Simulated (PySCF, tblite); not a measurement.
# C3H12BN3Si: geometry, infrared bands and NMR shifts

What infrared bands and NMR shifts should C3H12BN3Si (`CN[Si@H]1NBCCN1`) show?

Programs: tblite 0.8.0 and PySCF 2.14.0, with density-fitted response routines of our own. Each step states its level of theory. These are calculated values for one molecule in the gas phase, unless marked as measured. Atoms count from 0, in the outputs and in this text.

## 1. The molecule as given

20 atoms, charge 0, multiplicity 1; geometry from: force field or distance geometry start.

Bonds of the start (Å): C0–N1 1.45, N1–Si2 1.76, Si2–N3 1.79, N3–B4 1.53, B4–C5 1.57, C5–C6 1.52, C6–N7 1.46, N7–Si2 1.80, C0–H8 1.10, C0–H9 1.12, C0–H10 1.10, N1–H11 1.04, Si2–H12 1.47, N3–H13 1.05, B4–H14 1.18, C5–H15 1.12, C5–H16 1.09, C6–H17 1.10, C6–H18 1.09, N7–H19 1.04.

## 2. Geometry optimisation with GFN2-xTB

What the job is given:

```
{"job": {"kind": "relax", "xc": "GFN2-xTB", "basis": "xTB"}, "charge": 0, "multiplicity": 1}
C      2.945400    -0.825700    -0.588100
N      2.209000     0.011100     0.342400
Si     0.635100     0.531300    -0.244100
N     -0.089700    -0.740200    -1.275700
B     -1.614900    -0.737000    -1.146200
C     -2.387800    -0.054200     0.038700
C     -1.775500     1.281200     0.441300
N     -0.501200     0.964800     1.086800
H      2.705400    -0.612400    -1.638900
H      2.625900    -1.874200    -0.364200
H      4.013000    -0.649300    -0.406600
H      2.753600     0.859500     0.583400
H      0.826000     1.705900    -1.098600
H      0.256700    -1.671000    -0.935400
H     -2.204500    -1.467900    -1.865600
H     -2.399300    -0.717100     0.947100
H     -3.413100     0.135700    -0.290400
H     -2.399100     1.819900     1.172600
H     -1.619300     1.872900    -0.464000
H     -0.570900     0.177300     1.760300
```

Started as:

```sh
$ OMP_NUM_THREADS=1 python probes_run.py task.json out
```

One launch serves the whole session: the jobs run in the order shown.

The log of the run:

```text
step      E/eV     max force
  0    -661.42595    2.560
  1    -661.74154    1.950
  2    -661.98012    1.517
  3    -662.07193    1.082
  4    -662.22449    1.376
  5    -662.30629    1.050
  6    -662.43220    1.113
  7    -662.50159    0.843
  8    -662.54257    0.671
  9    -662.58076    0.507
 10    -662.61210    0.487
 11    -662.65775    0.592
 12    -662.69054    0.553
 13    -662.71496    0.413
 14    -662.73469    0.359
 15    -662.75211    0.567
 16    -662.76676    0.343
 17    -662.78064    0.320
 18    -662.79397    0.326
 19    -662.80317    0.206
 20    -662.81241    0.205
 21    -662.82043    0.233
 22    -662.82838    0.257
 23    -662.83557    0.207
 24    -662.84249    0.217
 25    -662.84959    0.190
 26    -662.85755    0.295
 27    -662.86614    0.300
 28    -662.87305    0.215
 29    -662.87725    0.148
 30    -662.87988    0.180
 31    -662.88245    0.159
 32    -662.88528    0.138
 33    -662.88804    0.119
 34    -662.88998    0.115
 35    -662.89201    0.097
 36    -662.89397    0.095
 37    -662.89585    0.106
 38    -662.89772    0.111
 39    -662.89986    0.103
 40    -662.90219    0.129
 41    -662.90426    0.110
 42    -662.90577    0.088
 43    -662.90691    0.085
 44    -662.90798    0.101
 45    -662.90911    0.091
 46    -662.91014    0.071
 47    -662.91097    0.074
 48    -662.91178    0.089
 49    -662.91281    0.110
 50    -662.91433    0.089
 51    -662.91595    0.111
 52    -662.91774    0.109
 53    -662.91993    0.119
 54    -662.92290    0.143
 55    -662.92656    0.149
 56    -662.92952    0.127
 57    -662.93087    0.142
 58    -662.93257    0.119
 59    -662.93457    0.098
 60    -662.93935    0.104
 61    -662.94155    0.131
 62    -662.94421    0.111
 63    -662.94703    0.106
 64    -662.95125    0.119
 65    -662.95441    0.172
 66    -662.95514    0.249
 67    -662.95993    0.112
 68    -662.96279    0.100
 69    -662.96659    0.114
 70    -662.96817    0.111
 71    -662.96996    0.112
 72    -662.97223    0.096
 73    -662.97383    0.119
 74    -662.97520    0.084
 75    -662.97652    0.070
 76    -662.97769    0.069
 77    -662.97868    0.082
 78    -662.97984    0.088
 79    -662.98128    0.126
 80    -662.98348    0.141
 81    -662.98584    0.135
 82    -662.98818    0.090
 83    -662.98877    0.173
 84    -662.99020    0.115
 85    -662.99083    0.057
 86    -662.99156    0.052
 87    -662.99180    0.063
 88    -662.99247    0.043
 89    -662.99295    0.041
 90    -662.99336    0.038
 91    -662.99365    0.045
 92    -662.99396    0.046
 93    -662.99432    0.041
 94    -662.99467    0.038
 95    -662.99493    0.031
 96    -662.99510    0.032
 97    -662.99523    0.026
 98    -662.99535    0.028
 99    -662.99546    0.022
100    -662.99556    0.020
101    -662.99566    0.021
102    -662.99582    0.027
103    -662.99603    0.035
104    -662.99628    0.035
105    -662.99650    0.031
106    -662.99669    0.028
107    -662.99688    0.028
108    -662.99708    0.032
109    -662.99728    0.034
110    -662.99746    0.026
111    -662.99762    0.028
112    -662.99778    0.032
113    -662.99794    0.028
114    -662.99806    0.032
115    -662.99813    0.018
116    -662.99817    0.024
117    -662.99821    0.015
118    -662.99825    0.011
119    -662.99830    0.012
120    -662.99833    0.014
121    -662.99836    0.013
122    -662.99838    0.016
123    -662.99841    0.016
124    -662.99844    0.011
125    -662.99846    0.012
126    -662.99849    0.015
127    -662.99852    0.017
128    -662.99858    0.017
129    -662.99865    0.018
130    -662.99871    0.015
131    -662.99876    0.016
132    -662.99880    0.020
133    -662.99886    0.019
134    -662.99893    0.015
135    -662.99898    0.013
136    -662.99901    0.016
137    -662.99904    0.016
138    -662.99907    0.013
139    -662.99909    0.010
140    -662.99910    0.009
```

Step by step: (not every step is listed)

| step | energy from step 0 (eV) | largest force (eV/Å) |
| --- | --- | --- |
| 0 | 0.0000 | 2.5596 |
| 1 | -0.3156 | 1.9497 |
| 2 | -0.5542 | 1.5170 |
| 3 | -0.6460 | 1.0824 |
| 4 | -0.7985 | 1.3759 |
| 5 | -0.8803 | 1.0500 |
| 6 | -1.0063 | 1.1134 |
| 7 | -1.0756 | 0.8428 |
| 8 | -1.1166 | 0.6713 |
| 20 | -1.3865 | 0.2052 |
| 32 | -1.4593 | 0.1377 |
| 44 | -1.4820 | 0.1009 |
| 56 | -1.5036 | 0.1265 |
| 68 | -1.5368 | 0.0995 |
| 80 | -1.5575 | 0.1413 |
| 92 | -1.5680 | 0.0459 |
| 104 | -1.5703 | 0.0353 |
| 116 | -1.5722 | 0.0240 |
| 128 | -1.5726 | 0.0166 |
| 135 | -1.5730 | 0.0129 |
| 136 | -1.5731 | 0.0156 |
| 137 | -1.5731 | 0.0157 |
| 138 | -1.5731 | 0.0135 |
| 139 | -1.5731 | 0.0101 |
| 140 | -1.5732 | 0.0092 |

Close pairs (by a distance rule), those that changed most:

| bond | before (Å) | after (Å) | change (Å) |
| --- | --- | --- | --- |
| N3–B4 | 1.531 | 1.394 | -0.136 |
| Si2–N7 | 1.803 | 1.717 | -0.086 |
| Si2–N3 | 1.791 | 1.748 | -0.042 |
| N3–H13 | 1.050 | 1.008 | -0.042 |
| N1–Si2 | 1.758 | 1.721 | -0.037 |
| C0–H9 | 1.119 | 1.087 | -0.032 |
| N7–H19 | 1.039 | 1.009 | -0.029 |
| C5–H15 | 1.125 | 1.096 | -0.029 |

The end geometry stands in the next job.

## 3. Vibrational analysis with GFN2-xTB

What the job is given:

```
{"job": {"kind": "ir", "xc": "GFN2-xTB", "basis": "xTB"}, "charge": 0, "multiplicity": 1}
C      3.053852    -0.755696    -0.515974
N      2.002670    -0.180322     0.286490
Si     0.612535     0.512173    -0.455615
N     -0.325054    -0.750642    -1.218879
B     -1.660356    -1.006360    -0.909523
C     -2.403739    -0.108409     0.174789
C     -1.774634     1.267713     0.418415
N     -0.368379     1.214590     0.765921
H      3.685936     0.001930    -0.993222
H      2.602657    -1.360598    -1.298639
H      3.686600    -1.398492     0.098329
H      2.383745     0.335580     1.065170
H      0.859695     1.548521    -1.474637
H      0.123469    -1.329507    -1.911551
H     -2.220032    -1.899939    -1.431569
H     -2.408797    -0.657487     1.123130
H     -3.453957     0.036187    -0.089863
H     -2.310906     1.803118     1.210041
H     -1.850354     1.859302    -0.496994
H     -0.240098     0.879016     1.709133
```

The log of the run:

```text
mode    cm-1     km/mol
  1      57.3      0.46
  2      89.8      1.54
  3     130.3      1.16
  4     154.9      0.85
  5     191.2      1.87
  6     235.3      2.76
  7     262.5     13.25
  8     313.3      2.96
  9     342.3     37.90
 10     408.5      0.84
 11     509.5      8.68
 12     552.0     91.08
 13     563.9     92.92
 14     623.1     70.07
 15     685.1     70.40
 16     714.4    159.71
 17     718.3     55.18
 18     749.2     81.74
 19     811.8     46.87
 20     836.6    104.16
 21     852.3    127.12
 22     865.4     87.12
 23     971.8     57.23
 24    1019.6     29.09
 25    1046.8     41.88
 26    1063.4     35.45
 27    1102.7      0.40
 28    1114.9      4.62
 29    1152.1    101.66
 30    1161.0     64.92
 31    1208.1      8.73
 32    1234.4     82.23
 33    1301.8     47.67
 34    1332.8     26.24
 35    1352.7     53.36
 36    1364.7     70.81
 37    1372.7    404.72
 38    1421.7      3.07
 39    1476.5      1.85
 40    1495.1      3.27
 41    1496.3      0.64
 42    1505.1      2.02
 43    2167.9    321.63
 44    2572.0    238.86
 45    2901.4     91.68
 46    2910.1     80.56
 47    2928.1     40.93
 48    2962.9     74.04
 49    2970.7     82.57
 50    2977.9     48.19
 51    3031.0     33.56
 52    3435.6      6.84
 53    3448.3      3.86
 54    3453.9      6.43
```

The strongest bands and the atoms that carry them (share of the mass-weighted mode):

```
cm⁻¹  km/mol                                 atoms
 564    92.9                     H11 68 %, N1 15 %
 714   159.7                              H12 76 %
 837   104.2            Si2 30 %, B4 12 %, N1 11 %
 852   127.1           B4 18 %, H14 13 %, Si2 13 %
1152   101.7            N7 29 %, C6 26 %, H18 20 %
1373   404.7  B4 26 %, H18 20 %, N3 17 %, H19 13 %
2168   321.6                              H12 97 %
2572   238.9                              H14 92 %
```

## 4. Shielding tensors: PBE0/pcSseg-1

The job, as its differences from that of step 3:

```diff
@@ -1,2 +1,2 @@
-{"job": {"kind": "ir", "xc": "GFN2-xTB", "basis": "xTB"}, "charge": 0, "multiplicity": 1}
+{"job": {"kind": "nmr", "xc": "PBE0", "basis": "pcSseg-1"}, "charge": 0, "multiplicity": 1}
 C      3.053852    -0.755696    -0.515974
```

Method: GIAO PBE0/pcSseg-1 NMR shielding, non-relativistic, gas phase.

The log of the run:

```text
coarse grid: 16600 points
cycle   1  E = -599.5796778129  dE =  9.718e-01  |g| = 6.314e-01  |ddm| = 3.956e+00
cycle   2  E = -599.5358208148  dE =  4.386e-02  |g| = 7.868e-01  |ddm| = 1.267e+00
cycle   3  E = -599.6712542621  dE = -1.354e-01  |g| = 7.328e-02  |ddm| = 7.586e-01
cycle   4  E = -599.6722508360  dE = -9.966e-04  |g| = 3.295e-02  |ddm| = 8.945e-02
cycle   5  E = -599.6725002041  dE = -2.494e-04  |g| = 7.846e-03  |ddm| = 3.013e-02
cycle   6  E = -599.6725117024  dE = -1.150e-05  |g| = 2.917e-03  |ddm| = 7.856e-03
cycle   7  E = -599.6725135181  dE = -1.816e-06  |g| = 4.589e-04  |ddm| = 2.571e-03
final grid: 154200 points
cycle   8  E = -599.7102939221  dE = -3.891e-05  |g| = 1.021e-02  |ddm| = 2.642e-02
cycle   9  E = -599.7102796342  dE =  1.429e-05  |g| = 1.313e-02  |ddm| = 1.964e-02
cycle  10  E = -599.7103181834  dE = -3.855e-05  |g| = 1.070e-03  |ddm| = 1.084e-02
cycle  11  E = -599.7103184276  dE = -2.442e-07  |g| = 3.088e-04  |ddm| = 9.537e-04
cycle  12  E = -599.7103184477  dE = -2.008e-08  |g| = 6.443e-05  |ddm| = 2.567e-04
cycle  13  E = -599.7103184484  dE = -6.899e-10  |g| = 3.186e-05  |ddm| = 6.962e-05
cycle  14  E = -599.7103184486  dE = -2.153e-10  |g| = 4.522e-06  |ddm| = 2.928e-05
converged SCF energy = -599.7103184486

GIAO shielding tensors (ppm)
atom      isotropic    diamagn.    paramagn.     s11        s22        s33       span
  0 C      157.298     241.014     -83.716    133.416    151.847    186.630     53.215
  1 N      239.520     324.712     -85.192    215.240    229.529    273.790     58.550
  2 Si     383.530     883.470    -499.940    352.368    372.796    425.426     73.058
  3 N      129.135     328.031    -198.896      3.042    143.744    240.618    237.576
  4 B       54.531     192.220    -137.689     11.934     35.658    116.000    104.066
  5 C      159.707     252.130     -92.424    138.507    166.250    174.364     35.856
  6 C      145.327     243.546     -98.219    119.688    151.686    164.609     44.921
  7 N      230.236     327.273     -97.038    207.110    235.790    247.807     40.697
  8 H       28.840      26.500       2.339     23.267     26.700     36.552     13.285
  9 H       29.281      29.132       0.149     24.246     28.707     34.891     10.645
 10 H       28.804      26.878       1.926     23.649     26.560     36.202     12.552
 11 H       31.505      34.363      -2.859     22.115     31.344     41.055     18.940
 12 H       26.377      30.947      -4.570     23.511     23.911     31.709      8.198
 13 H       26.779      32.182      -5.404     22.339     26.626     31.372      9.033
 14 H       26.200      29.654      -3.454     25.227     26.359     27.016      1.789
 15 H       30.881      31.678      -0.796     27.543     29.364     35.736      8.193
 16 H       30.633      29.694       0.939     26.086     28.278     37.536     11.450
 17 H       28.566      29.189      -0.623     22.121     28.073     35.504     13.383
 18 H       28.747      30.384      -1.637     23.944     28.349     33.948     10.004
 19 H       31.461      36.736      -5.275     23.773     30.480     40.130     16.356
```

Run time: 70 s. Hardware: 1 thread of Arm Neoverse N1, shared host; peak memory 0.91 GiB.

The references, computed at this level on geometries of the same kind, shield at (ppm): 1H TMS 31.72, 13C TMS 186.9, 29Si TMS 349.2, 15N NH3 267.7, 11B BF3·OEt2 100.1. Their shielding less the atom's gives the shift. The references are single molecules in the gas phase, so shifts against H2O, NH3, PH3, H3PO4 or CFCl3 are not on the usual liquid scales and can be off by tens of ppm. Atoms listed in one row are averaged.

```
      atoms                                                   environment  σ (ppm)  δ (ppm)  δ scaled to CDCl3
         C6                                           sp3 CH2 bonded to N    145.3     41.6               38.7
         C0                                     methyl carbon bonded to N    157.3     29.6               27.0
         C5                                           sp3 CH2 bonded to B    159.7     27.2               24.7
        H14      hydrogen on a boron bonded to C, N, in a 6-membered ring    26.20     5.52                  –
        H12     hydrogen on a silicon bonded to 3 N, in a 6-membered ring    26.38     5.34                  –
        H13  hydrogen on a nitrogen bonded to B, Si, in a 6-membered ring    26.78     4.94                  –
        H17                            hydrogen on an sp3 CH2 bonded to N    28.57     3.15               3.08
        H18                            hydrogen on an sp3 CH2 bonded to N    28.75     2.97               2.91
H8, H9, H10                       hydrogen on a methyl carbon bonded to N    28.97     2.74               2.69
        H16                            hydrogen on an sp3 CH2 bonded to B    30.63     1.08               1.13
        H15                            hydrogen on an sp3 CH2 bonded to B    30.88     0.84               0.89
        H19  hydrogen on a nitrogen bonded to C, Si, in a 6-membered ring    31.46     0.26                  –
        H11                        hydrogen on a nitrogen bonded to C, Si    31.50     0.21                  –
         N3             nitrogen bonded to B, Si, H, in a 6-membered ring    129.1    138.6                  –
         N7             nitrogen bonded to C, Si, H, in a 6-membered ring    230.2     37.5                  –
         N1                                   nitrogen bonded to C, Si, H    239.5     28.2                  –
        Si2                silicon bonded to 3 N, H, in a 6-membered ring    383.5    -34.4                  –
         B4                 boron bonded to C, N, H, in a 6-membered ring     54.5     45.5                  –
```

The scaled column applies a straight-line fit of computed shieldings to shifts measured in CDCl3 (root-mean-square error 0.16 ppm for H, 1.9 ppm for C).

Charges from the same density, by scheme (e):

```csv
atoms,Mulliken,IAO,Hirshfeld,ESP fit
C0,-0.11,-0.30,-0.07,-0.10
N1,-0.69,-0.69,-0.25,-0.70
Si2,1.04,1.25,0.44,0.87
N3,-0.66,-0.66,-0.27,-0.78
B4,0.34,0.13,0.14,0.46
C5,-0.46,-0.43,-0.15,-0.34
C6,-0.05,-0.14,-0.02,0.35
N7,-0.65,-0.70,-0.26,-0.97
```

Mayer bond orders: C0–N1 0.98, N1–Si2 1.00, Si2–N3 0.86, N3–B4 1.33, B4–C5 0.96, C5–C6 1.04, C6–N7 0.97, N7–Si2 1.01.

Ring of atoms Si2, N3, B4, C5, C6, N7: NICS(0) 0.0, NICS(1) -1.1, NICS(1)zz 3.8 ppm (means of both faces).

## 5. Summary of results

```
                                                              quantity                                                           value
                             strongest single infrared mode (GFN2-xTB)                                           1373 cm⁻¹, 405 km/mol
                                          zero-point energy (GFN2-xTB)                                                  102.4 kcal/mol
                                13C shifts against TMS (PBE0/pcSseg-1)                                            41.6, 29.6, 27.2 ppm
1H shifts against TMS (PBE0/pcSseg-1, means over atoms taken as alike)  5.52, 5.34, 4.94, 3.15, 2.97, 2.74, 1.08, 0.84, 0.26, 0.21 ppm
                                15N shifts against NH3 (PBE0/pcSseg-1)                                           138.6, 37.5, 28.2 ppm
                               29Si shifts against TMS (PBE0/pcSseg-1)                                                       -34.4 ppm
                           11B shifts against BF3·OEt2 (PBE0/pcSseg-1)                                                        45.5 ppm
```

Relaxing lowered the energy by 1.573 eV in 140 steps; the close pair that moved most is N3–B4, from 1.531 to 1.394 Å. No mode is imaginary among the 54: a minimum at this level. The strongest single mode, at 1373 cm⁻¹, is spread over several atoms, B4, H18, N3, H19 among them. GFN2-xTB is a fitted tight-binding method: band positions and strengths are rough. Its intensities can rank the bands wrongly. The most deshielded carbon is C6 (sp3 CH2 bonded to N), at 41.6 ppm: pulled downfield by the heteroatom. At PBE0/pcSseg-1: Shielding is most anisotropic at N3 (span 238 ppm, paramagnetic term -199 ppm).
